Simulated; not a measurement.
# Ti3Br: one candidate structure

Aim: relax Ti3Br from this start, A15 type (Pm-3n, No. 223), and see where it ends.

Program: an electronic-structure code. Level of theory: DFT PBE, scalar-relativistic, plane waves, PAW. These are calculated values, not measurements.

**1. The starting structure**

Symmetry: Pm-3n, No. 223, cubic system. The conventional cell has a = 5.335 Å, b = 5.335 Å, c = 5.335 Å, α = 90.00°, β = 90.00°, γ = 90.00°. Ti (site symmetry -4m2) is surrounded by 2 Ti at 2.67 Å and 4 Br at 2.98 Å. Br (site symmetry m-3) has 12 Ti at 2.98 Å as nearest neighbours.

As a file:

```xyz
8
Lattice="5.3346 0.0000 0.0000 0.0000 5.3346 0.0000 0.0000 0.0000 5.3346" Properties=species:S:1:pos:R:3 pbc="T T T"
Ti    0.0000    2.6673    1.3337
Ti    0.0000    2.6673    4.0010
Ti    1.3337    0.0000    2.6673
Ti    4.0010    0.0000    2.6673
Ti    2.6673    4.0010    0.0000
Ti    2.6673    1.3337    0.0000
Br    0.0000    0.0000    0.0000
Br    2.6673    2.6673    2.6673
```

**2. Probe: one point at the start**

input.yaml

```yaml
crystal:
  lattice:
    - [5.3346125435, 0.0, 0.0]
    - [0.0, 5.3346125435, 0.0]
    - [0.0, 0.0, 5.3346125435]
  atoms:
    - { symbol: Ti, position: [0.0, 0.5, 0.25], spin: 1.0 }
    - { symbol: Ti, position: [0.0, 0.5, 0.75], spin: 1.0 }
    - { symbol: Ti, position: [0.25, 0.0, 0.5], spin: 1.0 }
    - { symbol: Ti, position: [0.75, 0.0, 0.5], spin: 1.0 }
    - { symbol: Ti, position: [0.5, 0.75, 0.0], spin: 1.0 }
    - { symbol: Ti, position: [0.5, 0.25, 0.0], spin: 1.0 }
    - { symbol: Br, position: [0.0, 0.0, 0.0] }
    - { symbol: Br, position: [0.5, 0.5, 0.5] }
basis:
  ecutwfc: 420
kpoints:
  mp_grid: { grid: [4, 4, 4] }
hamiltonian:
  xc: pbe
scf:
  occupations: { method: gaussian, width: 0.1 }
  lower_state_search: "off"
output:
  forces: true
  stress: true
  eigenvalues: true
  populations: true
magnetization:
  spin_polarized: true
```

On the command line:

```sh
> dft run input.yaml --threads 1 --pin off --max-ram 2560MiB --backend cpu --events-out ev --progress --plain --runs-dir out
```

Output:

```text
[... 52 lines left out ...]
SCF 1 converged in 19 iterations: F = -20562.534642 eV  dr2 = 4.42e-11
SCF converged after 19 iterations
Magnetization: -0.0001 μB (43.0000 up, 43.0000 down)
Absolute magnetization: 0.0001 μB (∫|ρ↑−ρ↓|, with the PAW one-centre terms)
Spin contamination: 0.0000 ħ² per cell (⟨S²⟩ above its minimum at these occupations)
Per-site moments (μB) at R_I (Å): [(-1.0346683700404741e-5, 1.100263837096875), (-1.0346683700458252e-5, 1.100263837096875), (-1.0346683700385265e-5, 1.100263837096875), (-1.0346683700398289e-5, 1.100263837096875), (-1.0346683700606691e-5, 1.100263837096875), (-1.0346683700469104e-5, 1.100263837096875), (-4.420697575829369e-7, 1.2301323664666837), (-4.420697576082653e-7, 1.2301323664666837)]
Free energy (F): -20562.534642 eV
Harris-Foulkes:  -20562.534642 eV  (|F-HF|=2.55e-11)
Internal energy: -20562.467583 eV  (E = F + TS)
E sigma→0 (E₀):  -20562.501112 eV
Entropy (-TS):   -0.067059 eV (-8.382 meV/atom)
Fermi energy:    12.129623 eV
--- Per-component energies (eV) ---
  E_band       = -1000.405528
  E_kinetic    = 1894.449690
  E_local      = -5741.388145  (includes V_loc(G=0)·N_el)
  E_nonlocal   = 198.358953
  E_hartree    = 2317.693804
  E_xc         = -1108.060547
  E_vxc        = -932.014496  (∫ρ·V_xc dr)
  E_paw        = -10783.588912  (= ΣΔE_a)
  E_vpaw       = -1055.199629  (= ΣTr[D̂ρ^β])
  E_aug_tail   = 0.000792  (compensation charges beyond the density's cutoff)
  E_ewald      = -7339.933217
  E_smearing   = -0.067059  (= −TS)
  E_closure    = 0.000000  (closes the sum)
  Σ components = -20562.534642   (vs F -20562.534642, Δ=0.00e0)
--- Forces (eV/Å), atoms counted from 1 ---
  atom   1  Ti    -0.00000000    -0.00000000     0.00000000
  atom   2  Ti    -0.00000000    -0.00000000    -0.00000000
  atom   3  Ti     0.00000000    -0.00000000     0.00000000
  atom   4  Ti    -0.00000000     0.00000000     0.00000000
  atom   5  Ti     0.00000000    -0.00000000     0.00000000
  atom   6  Ti    -0.00000000     0.00000000     0.00000000
  atom   7  Br     0.00000000     0.00000000     0.00000000
  atom   8  Br     0.00000000    -0.00000000     0.00000000
  max |Σ_I F_I| component: 5.06e-19 eV/Å
--- Stress (GPa, compression-positive) ---
       -8.122088       0.000000       0.000000
        0.000000      -8.122088       0.000000
        0.000000      -0.000000      -8.122088
  P = ⅓ Tr σ = -8.1221 GPa (-81.221 kbar)
--- Band table (eV; the first three rows and the last of 20) ---
  k-point 0 ↑: bands = ["-44.7451", "-44.7159", "-44.7159", "-44.6197", "-44.6197", "-44.6197", "-21.2716", "-21.2716", "-21.2129", "-21.1145", "-21.1145", "-21.1145", "-20.9715", "-20.9715", "-20.9715", "-20.9683", "-20.9683", "-20.9683", "-20.9292", "-20.9292", "-20.9292", "-20.5069", "-20.5069", "-20.5069", "-5.7074", "-5.5364", "5.4645", "5.4645", "5.4645", "5.9199", "5.9199", "5.9199", "8.5521", "9.9803", "9.9803", "10.7625", "10.7625", "10.7625", "11.5279", "11.6309", "11.7135", "11.7135", "11.7135", "12.2877", "12.2877", "13.1174", "13.7346", "13.7346", "13.7346", "14.0265", "14.0265", "14.0460", "14.0460", "14.0460", "14.4250", "14.4250"]
  k-point 1 ↑: bands = ["-44.7383", "-44.7191", "-44.7045", "-44.6350", "-44.6197", "-44.6197", "-21.2692", "-21.2507", "-21.1400", "-21.1114", "-21.1114", "-21.0875", "-20.9919", "-20.9919", "-20.9871", "-20.9653", "-20.9449", "-20.9449", "-20.9354", "-20.9353", "-20.9353", "-20.6196", "-20.5070", "-20.5070", "-5.6687", "-5.5482", "5.3318", "5.5292", "5.5468", "5.5468", "5.8945", "5.8945", "9.3888", "9.9915", "10.3961", "10.8145", "10.8145", "11.0075", "11.6112", "11.6112", "11.6645", "11.6704", "11.7282", "12.0453", "12.0841", "13.0171", "13.0347", "13.7368", "13.7368", "13.9581", "13.9581", "13.9706", "14.0072", "14.2080", "14.2708", "14.3212"]
  k-point 2 ↑: bands = ["-44.7274", "-44.7274", "-44.6712", "-44.6712", "-44.6197", "-44.6197", "-21.2614", "-21.2614", "-21.1087", "-21.1087", "-21.0342", "-21.0342", "-20.9975", "-20.9975", "-20.9503", "-20.9503", "-20.9471", "-20.9471", "-20.9304", "-20.9304", "-20.8857", "-20.8857", "-20.5071", "-20.5071", "-5.5949", "-5.5949", "5.2219", "5.2219", "5.6498", "5.6498", "5.8511", "5.8511", "10.3062", "10.3062", "10.8736", "10.8736", "10.9554", "10.9554", "11.4740", "11.4740", "11.5543", "11.5543", "11.7214", "11.7214", "12.4778", "12.4778", "13.2432", "13.2432", "13.8280", "13.8280", "13.8434", "13.8434", "14.0483", "14.0483", "14.1070", "14.1070"]
  k-point 9 ↓: bands = ["-44.6730", "-44.6730", "-44.6730", "-44.6730", "-44.6730", "-44.6730", "-21.0877", "-21.0877", "-21.0105", "-21.0105", "-21.0105", "-21.0105", "-21.0105", "-21.0105", "-20.9533", "-20.9533", "-20.9533", "-20.9533", "-20.8716", "-20.8716", "-20.8716", "-20.8716", "-20.8716", "-20.8716", "-5.5455", "-5.5455", "5.4984", "5.4984", "5.4984", "5.4984", "5.4984", "5.4984", "10.8530", "10.8530", "10.8530", "10.8530", "10.8530", "10.8530", "12.2148", "12.2148", "12.2148", "12.2148", "12.2148", "12.2148", "12.3879", "12.3879", "12.3879", "12.3879", "13.2048", "13.2048", "13.6089", "13.6089", "13.6089", "13.6089", "13.6089", "13.6089"]
--- Löwdin populations: 8 sites ---
  site symbol       q [e]    m [muB]
     0     Ti     11.8277    -0.0000
     1     Ti     11.8277    -0.0000
     2     Ti     11.8277    -0.0000
     3     Ti     11.8277    -0.0000
     4     Ti     11.8277    -0.0000
     5     Ti     11.8277    -0.0000
     6     Br      6.9687    -0.0000
     7     Br      6.9687    -0.0000
  spilling = 0.012751 (of n_electrons = 86.000000)
```

Wall time 32 s (1 thread of Arm Neoverse V1, shared host); peak memory 0.47 GiB.

By site:

| atom | Löwdin electrons |
| --- | --- |
| Ti1 | 11.83 |
| Ti2 | 11.83 |
| Ti3 | 11.83 |
| Ti4 | 11.83 |
| Ti5 | 11.83 |
| Ti6 | 11.83 |
| Br7 | 6.97 |
| Br8 | 6.97 |

The Löwdin counts miss 1.10 of the 86 electrons, which the atomic orbitals do not span, so they are no charges.

Read-out: pressure -8.1 GPa, largest force 0.00 eV/Å, gap on this mesh none (metal). With stress or forces this large, a rough relaxation on a coarse mesh goes ahead of the careful one.

(Continued in part 2 of 3.)
